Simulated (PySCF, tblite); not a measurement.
**C₆H₁₂GeOSi: geometry, infrared bands and NMR shifts**

Aim: predict the infrared bands and NMR shifts of C₆H₁₂GeOSi (`[CH3][GeH2][C]1=C(CC=O)C[SiH2]1`).

The runs use tblite 0.8.0 and PySCF 2.14.0, with density-fitted response routines of our own; the level of theory stands in each step. All values are computed, except where a source is named. Atoms are numbered from 0 throughout.

**1. The starting structure**

21 atoms, charge 0, multiplicity 1; geometry from: force field or distance geometry start.

Bonds of the start (Å): C0–Ge1 1.95, Ge1–C2 1.94, C2–C3 1.29, C3–C4 1.53, C4–C5 1.50, C5–O6 1.21, C3–C7 1.45, C7–Si8 1.80, Si8–C2 1.80, C0–H9 1.09, C0–H10 1.12, C0–H11 1.13, Ge1–H12 1.57, Ge1–H13 1.55, C4–H14 1.09, C4–H15 1.13, C5–H16 1.09, C7–H17 1.14, C7–H18 1.14, Si8–H19 1.47, Si8–H20 1.48.

**2. Optimising the geometry with GFN2-xTB**

Job settings and geometry (Å):

```
{"job": {"kind": "relax", "xc": "GFN2-xTB", "basis": "xTB"}, "charge": 0, "multiplicity": 1}
C      2.848500    -0.508800    -0.240000
Ge     1.866500     0.580700     1.039200
C      0.094000     0.850300     0.299900
C     -0.961000     0.108400     0.302000
C     -1.231900    -1.270000     0.903800
C     -1.620200    -2.217200    -0.188100
O     -1.690100    -1.903000    -1.356200
C     -1.849000     0.986800    -0.426300
Si    -0.578200     2.240700    -0.622500
H      3.785800    -0.059300    -0.575800
H      3.034000    -1.490600     0.272700
H      2.193700    -0.807300    -1.111100
H      1.635300    -0.140500     2.410400
H      2.540000     1.943200     1.320100
H     -0.374600    -1.616200     1.471800
H     -2.130800    -1.086000     1.570700
H     -1.847500    -3.256900     0.059400
H     -2.188100     0.453300    -1.375500
H     -2.758200     1.270900     0.205700
H     -0.070700     2.455300    -1.982500
H     -0.706600     3.483200     0.176400
```

Command:

```sh
> OMP_NUM_THREADS=1 python probes_run.py task.json out
```

This one command runs all jobs of the session in turn.

Output:

```text
step      E/eV     max force
  0    -722.48454    6.363
  1    -723.08018    3.321
  2    -723.21867    0.943
  3    -723.28074    1.054
  4    -723.35231    0.787
  5    -723.39390    0.518
  6    -723.42898    0.434
  7    -723.45556    0.516
  8    -723.47641    0.355
  9    -723.48960    0.225
 10    -723.49895    0.189
 11    -723.50727    0.217
 12    -723.51459    0.184
 13    -723.51941    0.123
 14    -723.52270    0.125
 15    -723.52589    0.153
 16    -723.52953    0.158
 17    -723.53282    0.116
 18    -723.53497    0.101
 19    -723.53638    0.079
 20    -723.53764    0.079
 21    -723.53878    0.075
 22    -723.53972    0.067
 23    -723.54051    0.073
 24    -723.54130    0.077
 25    -723.54211    0.070
 26    -723.54277    0.068
 27    -723.54323    0.053
 28    -723.54363    0.047
 29    -723.54417    0.084
 30    -723.54498    0.111
 31    -723.54599    0.101
 32    -723.54683    0.063
 33    -723.54738    0.056
 34    -723.54780    0.057
 35    -723.54825    0.072
 36    -723.54876    0.063
 37    -723.54918    0.051
 38    -723.54948    0.042
 39    -723.54979    0.047
 40    -723.55022    0.064
 41    -723.55077    0.068
 42    -723.55126    0.062
 43    -723.55159    0.037
 44    -723.55183    0.034
 45    -723.55211    0.041
 46    -723.55244    0.044
 47    -723.55276    0.042
 48    -723.55302    0.042
 49    -723.55327    0.036
 50    -723.55351    0.032
 51    -723.55371    0.030
 52    -723.55383    0.022
 53    -723.55391    0.021
 54    -723.55400    0.020
 55    -723.55413    0.027
 56    -723.55430    0.036
 57    -723.55449    0.037
 58    -723.55468    0.031
 59    -723.55485    0.030
 60    -723.55498    0.024
 61    -723.55511    0.033
 62    -723.55526    0.043
 63    -723.55545    0.040
 64    -723.55566    0.037
 65    -723.55585    0.035
 66    -723.55603    0.036
 67    -723.55625    0.035
 68    -723.55656    0.045
 69    -723.55694    0.050
 70    -723.55731    0.045
 71    -723.55766    0.053
 72    -723.55814    0.054
 73    -723.55889    0.071
 74    -723.55999    0.093
 75    -723.56130    0.086
 76    -723.56256    0.141
 77    -723.56169    0.318
 78    -723.56443    0.139
 79    -723.56540    0.126
 80    -723.56804    0.296
 81    -723.57082    0.143
 82    -723.57062    0.763
 83    -723.57621    0.081
 84    -723.57912    0.110
 85    -723.58012    0.725
 86    -723.58466    0.113
 87    -723.58768    0.102
 88    -723.59310    0.633
 89    -723.59813    0.103
 90    -723.60166    0.105
 91    -723.60400    0.213
 92    -723.60620    0.106
 93    -723.60876    0.104
 94    -723.61053    0.127
 95    -723.61216    0.129
 96    -723.61426    0.139
 97    -723.61594    0.060
 98    -723.61671    0.181
 99    -723.61773    0.072
100    -723.61851    0.092
101    -723.61960    0.122
102    -723.62039    0.096
103    -723.62096    0.041
104    -723.62126    0.041
105    -723.62146    0.052
106    -723.62172    0.067
107    -723.62208    0.041
108    -723.62255    0.053
109    -723.62317    0.066
110    -723.62399    0.076
111    -723.62515    0.117
112    -723.62679    0.115
113    -723.62914    0.162
114    -723.63134    0.093
115    -723.63264    0.303
116    -723.63520    0.128
117    -723.63731    0.161
118    -723.63991    0.273
119    -723.64281    0.224
120    -723.64545    0.323
121    -723.64842    0.126
122    -723.65098    0.191
123    -723.65433    0.241
124    -723.65656    0.283
125    -723.65996    0.338
126    -723.66292    0.123
127    -723.66411    0.729
128    -723.67017    0.179
129    -723.67518    0.111
130    -723.68071    0.675
131    -723.68710    0.144
132    -723.69204    0.153
133    -723.68896    0.850
134    -723.70149    0.166
135    -723.70571    0.182
136    -723.70488    0.880
137    -723.71933    0.186
138    -723.72357    0.237
139    -723.72840    0.700
140    -723.73433    0.138
141    -723.73656    0.203
142    -723.74072    0.252
143    -723.74350    0.190
144    -723.74726    0.090
145    -723.74848    0.061
146    -723.74950    0.056
147    -723.75016    0.083
148    -723.75063    0.053
149    -723.75104    0.048
150    -723.75145    0.049
151    -723.75182    0.056
152    -723.75222    0.042
153    -723.75269    0.042
154    -723.75306    0.062
155    -723.75336    0.059
156    -723.75360    0.037
157    -723.75383    0.027
158    -723.75409    0.030
159    -723.75435    0.043
160    -723.75461    0.051
161    -723.75488    0.045
162    -723.75517    0.033
163    -723.75545    0.041
164    -723.75572    0.047
165    -723.75600    0.047
166    -723.75632    0.039
167    -723.75667    0.034
168    -723.75700    0.034
169    -723.75732    0.035
170    -723.75767    0.042
171    -723.75811    0.058
172    -723.75863    0.062
173    -723.75915    0.054
174    -723.75952    0.056
175    -723.75982    0.062
176    -723.76013    0.048
177    -723.76052    0.058
178    -723.76072    0.040
179    -723.76100    0.036
180    -723.76123    0.046
181    -723.76153    0.040
182    -723.76181    0.043
183    -723.76204    0.026
184    -723.76219    0.036
185    -723.76233    0.019
186    -723.76245    0.021
187    -723.76258    0.029
188    -723.76270    0.026
189    -723.76282    0.021
190    -723.76292    0.021
191    -723.76300    0.019
192    -723.76306    0.015
193    -723.76312    0.015
194    -723.76317    0.015
195    -723.76320    0.011
196    -723.76323    0.010
197    -723.76325    0.010
198    -723.76328    0.015
199    -723.76333    0.019
200    -723.76338    0.018
201    -723.76343    0.019
202    -723.76349    0.018
203    -723.76356    0.014
204    -723.76362    0.017
205    -723.76368    0.015
206    -723.76374    0.020
207    -723.76382    0.022
208    -723.76394    0.024
209    -723.76407    0.032
210    -723.76420    0.027
211    -723.76430    0.017
212    -723.76437    0.014
213    -723.76443    0.014
214    -723.76449    0.015
215    -723.76455    0.014
216    -723.76459    0.014
217    -723.76462    0.011
218    -723.76463    0.008
```

Step by step: (not every step is listed)

```tsv
step	energy from step 0 (eV)	largest force (eV/Å)
0	0.0000	6.3629
1	-0.5956	3.3211
2	-0.7341	0.9429
3	-0.7962	1.0536
4	-0.8678	0.7869
5	-0.9094	0.5177
6	-0.9444	0.4337
7	-0.9710	0.5155
8	-0.9919	0.3551
28	-1.0591	0.0468
48	-1.0685	0.0416
68	-1.0720	0.0453
88	-1.1086	0.6329
108	-1.1380	0.0535
128	-1.1856	0.1787
148	-1.2661	0.0532
168	-1.2725	0.0340
188	-1.2782	0.0255
208	-1.2794	0.0240
213	-1.2799	0.0136
214	-1.2799	0.0154
215	-1.2800	0.0144
216	-1.2800	0.0142
217	-1.2801	0.0110
218	-1.2801	0.0077
```

Close pairs (by a distance rule), those that changed most:

```tsv
bond	before (Å)	after (Å)	change (Å)
C7–Si8	1.796	1.930	+0.134
C2–Si8	1.799	1.895	+0.096
Ge1–H12	1.566	1.505	-0.062
C3–C7	1.446	1.505	+0.059
C7–H18	1.143	1.090	-0.053
C2–C3	1.290	1.341	+0.051
C7–H17	1.140	1.090	-0.050
C0–H11	1.130	1.084	-0.046
```

The final coordinates are the input of the step that follows.

**3. Infrared spectrum with GFN2-xTB**

Job settings and geometry (Å):

```
{"job": {"kind": "ir", "xc": "GFN2-xTB", "basis": "xTB"}, "charge": 0, "multiplicity": 1}
C      2.879493    -0.605186    -0.507583
Ge     1.726113     0.077330     0.929962
C      0.026594     0.781556     0.289446
C     -1.201670     0.248925     0.365318
C     -1.602127    -1.065210     0.978642
C     -0.919990    -2.121945     0.168102
O      0.271661    -2.241557     0.082469
C     -2.134578     1.194534    -0.342610
Si    -0.584473     2.296294    -0.671962
H      3.009774     0.157386    -1.271481
H      3.859374    -0.862702    -0.115616
H      2.448603    -1.486920    -0.967212
H      1.545545    -0.886017     2.071608
H      2.443740     1.269241     1.542417
H     -1.205226    -1.103006     1.996011
H     -2.683657    -1.191108     0.986621
H     -1.591611    -2.782774    -0.413458
H     -2.624042     0.747928    -1.208204
H     -2.913667     1.594946     0.305623
H     -0.191004     2.408372    -2.075642
H     -0.567774     3.586855     0.011780
```

Output:

```text
mode    cm-1     km/mol
  1      33.8     14.42
  2      67.6      5.88
  3      75.7      1.11
  4     111.3      0.93
  5     115.1      3.73
  6     131.7      5.95
  7     143.6      3.31
  8     164.1      2.88
  9     232.3      0.61
 10     260.2     10.66
 11     382.3     10.61
 12     429.8     10.19
 13     452.4      7.66
 14     456.6     34.29
 15     489.4     23.58
 16     493.6     45.81
 17     549.4     33.97
 18     585.9     15.27
 19     594.3     39.30
 20     607.9    207.84
 21     673.5    186.76
 22     691.0     42.04
 23     749.6     51.64
 24     762.1    254.28
 25     805.5    182.49
 26     827.2     60.90
 27     836.0    137.44
 28     873.4    143.75
 29     919.2     43.24
 30     955.8     27.40
 31     977.7     41.06
 32    1007.0     78.65
 33    1050.9      0.60
 34    1108.0      9.18
 35    1144.7      6.45
 36    1209.2      8.95
 37    1257.4    113.83
 38    1322.9      3.03
 39    1366.2     19.15
 40    1428.2      4.52
 41    1462.0      0.01
 42    1463.0      1.61
 43    1464.8      0.30
 44    1613.5     75.63
 45    1760.9    230.20
 46    1870.3    417.22
 47    1961.3    470.14
 48    2260.6    389.56
 49    2275.9    287.10
 50    2760.0    148.07
 51    2960.1      1.30
 52    2964.9     46.86
 53    2983.5     49.06
 54    3010.3     32.66
 55    3012.6     29.61
 56    3020.5     28.46
 57    3056.1     15.47
```

Hardware: 1 thread of Arm Neoverse V1, shared host.

Which atoms move in the most intense modes:

```tsv
cm⁻¹	km/mol	atoms
608	207.8	H19 36 %, H20 33 %, H12 14 %
674	186.8	H13 57 %, H12 14 %
762	254.3	H19 46 %, H20 43 %
1761	230.2	C5 58 %, O6 38 %
1870	417.2	H13 89 %, H12 10 %
1961	470.1	H12 89 %
2261	389.6	H19 92 %
2276	287.1	H20 93 %
```

**4. Nuclear shieldings: PBE0/pcSseg-1**

Settings changed since step 3:

```diff
@@ -1,2 +1,2 @@
-{"job": {"kind": "ir", "xc": "GFN2-xTB", "basis": "xTB"}, "charge": 0, "multiplicity": 1}
+{"job": {"kind": "nmr", "xc": "PBE0", "basis": "pcSseg-1"}, "charge": 0, "multiplicity": 1}
 C      2.879493    -0.605186    -0.507583
```

Level: GIAO PBE0/pcSseg-1 NMR shielding, non-relativistic, gas phase.

Output:

```text
coarse grid: 79752 points
cycle   1  E = -2676.3098661159  dE =  4.829e-01  |g| = 1.198e+00  |ddm| = 4.315e+00
cycle   2  E = -2675.8367421772  dE =  4.731e-01  |g| = 1.916e+00  |ddm| = 2.280e+00
cycle   3  E = -2676.4747853505  dE = -6.380e-01  |g| = 4.408e-01  |ddm| = 1.833e+00
cycle   4  E = -2676.5086154450  dE = -3.383e-02  |g| = 9.378e-02  |ddm| = 3.467e-01
cycle   5  E = -2676.5099270002  dE = -1.312e-03  |g| = 3.013e-02  |ddm| = 1.113e-01
cycle   6  E = -2676.5101473910  dE = -2.204e-04  |g| = 9.934e-03  |ddm| = 3.879e-02
cycle   7  E = -2676.5101680164  dE = -2.063e-05  |g| = 3.280e-03  |ddm| = 1.047e-02
cycle   8  E = -2676.5101703890  dE = -2.373e-06  |g| = 8.787e-04  |ddm| = 3.734e-03
final grid: 167888 points
cycle   9  E = -2676.5101210826  dE =  3.057e-07  |g| = 1.686e-03  |ddm| = 4.089e-03
cycle  10  E = -2676.5101190942  dE =  1.988e-06  |g| = 3.434e-03  |ddm| = 4.567e-03
cycle  11  E = -2676.5101217216  dE = -2.627e-06  |g| = 2.370e-04  |ddm| = 2.997e-03
cycle  12  E = -2676.5101217345  dE = -1.287e-08  |g| = 3.522e-05  |ddm| = 2.527e-04
cycle  13  E = -2676.5101217347  dE = -2.337e-10  |g| = 1.434e-05  |ddm| = 4.187e-05
converged SCF energy = -2676.5101217347

GIAO shielding tensors (ppm)
atom      isotropic    diamagn.    paramagn.     s11        s22        s33       span
  0 C      191.871     250.891     -59.021    187.464    192.740    195.408      7.944
  1 Ge    1501.008    2755.026   -1254.019   1435.848   1489.813   1577.363    141.515
  2 C       31.302     262.843    -231.541    -71.616     14.241    151.283    222.899
  3 C       15.262     264.966    -249.704   -105.621     23.986    127.420    233.041
  4 C      134.652     254.848    -120.196    106.453    139.563    157.941     51.487
  5 C      -18.831     249.482    -268.312   -114.361    -41.904     99.772    214.133
  6 O     -357.934     405.321    -763.256   -988.360   -440.523    355.080   1343.440
  7 C      160.305     254.510     -94.205    145.706    148.025    187.185     41.480
  8 Si     399.337     882.334    -482.998    358.966    403.272    435.771     76.805
  9 H       31.485      30.981       0.505     26.165     29.285     39.006     12.841
 10 H       31.377      27.858       3.519     26.274     27.815     40.041     13.767
 11 H       30.650      31.697      -1.047     24.728     28.641     38.580     13.853
 12 H       27.283      30.646      -3.363     21.239     22.892     37.718     16.479
 13 H       27.625      29.824      -2.198     20.990     22.839     39.047     18.056
 14 H       28.118      31.721      -3.603     24.295     28.030     32.028      7.734
 15 H       28.131      32.157      -4.026     25.434     27.845     31.114      5.680
 16 H       21.443      28.642      -7.199     19.064     20.763     24.502      5.438
 17 H       29.701      32.107      -2.406     26.832     27.443     34.828      7.996
 18 H       29.493      31.028      -1.535     26.426     27.199     34.854      8.428
 19 H       26.897      30.467      -3.571     24.305     24.909     31.476      7.171
 20 H       26.846      30.023      -3.177     24.143     24.623     31.771      7.628
```

Wall time 89 s (1 thread of Arm Neoverse V1, shared host); peak memory 1.2 GiB.

Shifts follow as δ = σ(reference) − σ, with reference shieldings (ppm) from runs at the same level and on the same kind of geometry: ¹H TMS 31.72, ¹³C TMS 186.9, ²⁹Si TMS 349.2, ¹⁷O H2O 336.1, ⁷³Ge GeMe4 1331. The references are single molecules in the gas phase, so shifts against H2O, NH3, PH3, H3PO4 or CFCl3 are not on the usual liquid scales and can be off by tens of ppm. Atoms listed in one row are averaged.

```tsv
atoms	environment	σ (ppm)	δ (ppm)
C5	aldehyde carbonyl carbon	-18.8	205.8
C3	fully substituted alkene carbon	15.3	171.7
C2	fully substituted alkene carbon	31.3	155.6
C4	sp3 CH2 α to a carbonyl	134.7	52.3
C7	allylic sp3 CH2 bonded to Si	160.3	26.6
C0	methyl carbon bonded to Ge	191.9	-4.9
H16	hydrogen on an aldehyde carbonyl carbon	21.44	10.27
H19, H20	hydrogen on a silicon bonded to 2 C, in a 4-membered ring	26.87	4.85
H12, H13	hydrogen on a germanium bonded to 2 C	27.45	4.26
H14, H15	hydrogen on an sp3 CH2 α to a carbonyl	28.12	3.59
H17, H18	hydrogen on an allylic sp3 CH2 bonded to Si	29.60	2.12
H9, H10, H11	hydrogen on a methyl carbon bonded to Ge	31.17	0.55
Ge1	germanium bonded to 2 C, 2 H	1501	-170
O6	aldehyde oxygen	-357.9	694.0
Si8	silicon bonded to 2 C, 2 H, in a 4-membered ring	399.3	-50.2
```

Charges from the same density, by scheme (e):

```tsv
atoms	Mulliken	IAO	Hirshfeld	ESP fit
C0	-0.54	-0.67	-0.21	-0.38
Ge1	0.54	0.63	0.31	0.56
C2	-0.59	-0.51	-0.19	-0.54
C3	-0.28	0.05	0.02	0.40
C4	-0.14	-0.34	-0.08	-0.39
C5	0.25	0.28	0.15	0.53
O6	-0.36	-0.38	-0.17	-0.45
C7	-0.40	-0.54	-0.17	-0.64
Si8	0.69	0.75	0.34	0.60
```

Mayer bond orders: C0–Ge1 1.01, Ge1–C2 0.80, C2–C3 1.75, C3–C4 1.01, C4–C5 0.97, C5–O6 1.97, C3–C7 1.02, C7–Si8 0.90, Si8–C2 0.92.

Ring of atoms C2, C3, C7, Si8: NICS(0) 2.5, NICS(1) -2.3, NICS(1)zz 4.5 ppm (means of both faces).

Orbitals, density, ELF and potential are computed afterwards from the orbital file.

Frontier orbitals at PBE0/pcSseg-1, with the share of their density that lies nearest to each atom:

```tsv
orbital	energy (eV)	lies on
HOMO	-7.15	C2 26 %; C3 17 %; O6 15 %
LUMO	-1.33	C5 34 %; O6 23 %; C2, C3 about 8 % each
```

ELF in a plane through or near 5 of the atoms.

Values, 10 rows by 14 columns:
```
0.00 0.00 0.00 0.00 0.00 0.00 0.00 0.00 0.00 0.00 0.00 0.00 0.00 0.00
0.00 0.00 0.00 0.00 0.00 0.00 0.00 0.07 0.58 0.28 0.00 0.00 0.00 0.00
0.00 0.00 0.00 0.00 0.00 0.00 0.01 0.61 1.00 0.94 0.01 0.00 0.00 0.00
0.00 0.00 0.00 0.01 0.03 0.04 0.13 0.66 0.08 0.50 0.10 0.03 0.00 0.00
0.00 0.00 0.43 0.32 0.47 0.19 0.80 0.17 0.26 0.52 1.00 0.95 0.00 0.00
0.00 0.00 0.92 0.76 0.62 0.16 0.39 0.47 0.16 0.39 0.19 0.09 0.00 0.00
0.00 0.00 0.00 0.01 0.02 0.05 0.43 0.27 0.54 0.96 0.75 0.00 0.00 0.00
0.00 0.00 0.00 0.00 0.00 0.09 0.34 0.33 0.21 0.79 0.62 0.00 0.00 0.00
0.00 0.00 0.00 0.00 0.00 0.00 0.01 0.01 0.00 0.00 0.00 0.00 0.00 0.00
0.00 0.00 0.00 0.00 0.00 0.00 0.00 0.00 0.00 0.00 0.00 0.00 0.00 0.00
```
The map spans 13.1 Å across and 11.7 Å up, centred on the molecule. Atoms in the plane (x, y in Å): C2 (0.2, 0.7), C3 (1.2, -0.1), C4 (1.3, -1.6), H15 (2.3, -1.9), H18 (3.2, 0.8).

log10 of the density (e/Å³) in the same plane.

Ten even steps from '0' (-4.0) to '9' (1.3):
```
0000000000000000000000000000
0000000000000011111000000000
0000000000001233333210000000
0000000000012345554321000000
0000000001122356765421000000
0000001122223466776432100000
0000122334444567766544310000
0001234455556677666665421000
0012455566667787677776531000
0023566677877788777776531000
0013456666766667876554320000
0012344455555567776543200000
0001123344556567987643200000
0000011234566667777753100000
0000000013455555555532100000
0000000001234444433321000000
0000000000012222221100000000
0000000000000011100000000000
0000000000000000000000000000
0000000000000000000000000000
```
The map spans 13.1 Å across and 11.7 Å up, centred on the molecule. Atoms in the plane (x, y in Å): C2 (0.2, 0.7), C3 (1.2, -0.1), C4 (1.3, -1.6), H15 (2.3, -1.9), H18 (3.2, 0.8).

On the surface of density 0.002 e/bohr³ the electrostatic potential runs from -1.19 V near O6 to 1.26 V near H16.

**5. Results**

```
                                                              quantity                                      value
                             strongest single infrared mode (GFN2-xTB)                      1961 cm⁻¹, 470 km/mol
                                          zero-point energy (GFN2-xTB)                              94.7 kcal/mol
                                ¹³C shifts against TMS (PBE0/pcSseg-1)  205.8, 171.7, 155.6, 52.3, 26.6, -4.9 ppm
¹H shifts against TMS (PBE0/pcSseg-1, means over atoms taken as alike)    10.27, 4.85, 4.26, 3.59, 2.12, 0.55 ppm
                             ⁷³Ge shifts against GeMe4 (PBE0/pcSseg-1)                                   -170 ppm
                                ¹⁷O shifts against H2O (PBE0/pcSseg-1)                                  694.0 ppm
                               ²⁹Si shifts against TMS (PBE0/pcSseg-1)                                  -50.2 ppm
                                 surface potential, least and greatest                         -1.19 V and 1.26 V
```

**Reading.** Relaxing lowered the energy by 1.280 eV in 218 steps; the close pair that moved most is C7–Si8, from 1.796 to 1.930 Å. All 57 modes are real, so the xTB geometry is a minimum. The strongest single mode, at 1961 cm⁻¹, moves mainly H12. Unscaled tight-binding wavenumbers are off by several per cent, some by more. Its intensities can rank the bands wrongly. C5 (aldehyde carbonyl carbon) lies farthest downfield among carbon, at 205.8 ppm; the double bond to the heteroatom, with no lone-pair donor beside it, deshields it most. The most deshielded hydrogen is H16 (hydrogen on an aldehyde carbonyl carbon), at 10.27 ppm: deshielded by the polar, anisotropic C=O bond. At PBE0/pcSseg-1: Shielding is most anisotropic at O6 (span 1343 ppm, paramagnetic term -763 ppm). By nearest atom (PBE0/pcSseg-1), the HOMO sits on C2 26 %; C3 17 % and the LUMO on C5 34 %; O6 23 %. Spin-orbit coupling is left out, which matters for shieldings and couplings at and beside the heavy atoms.
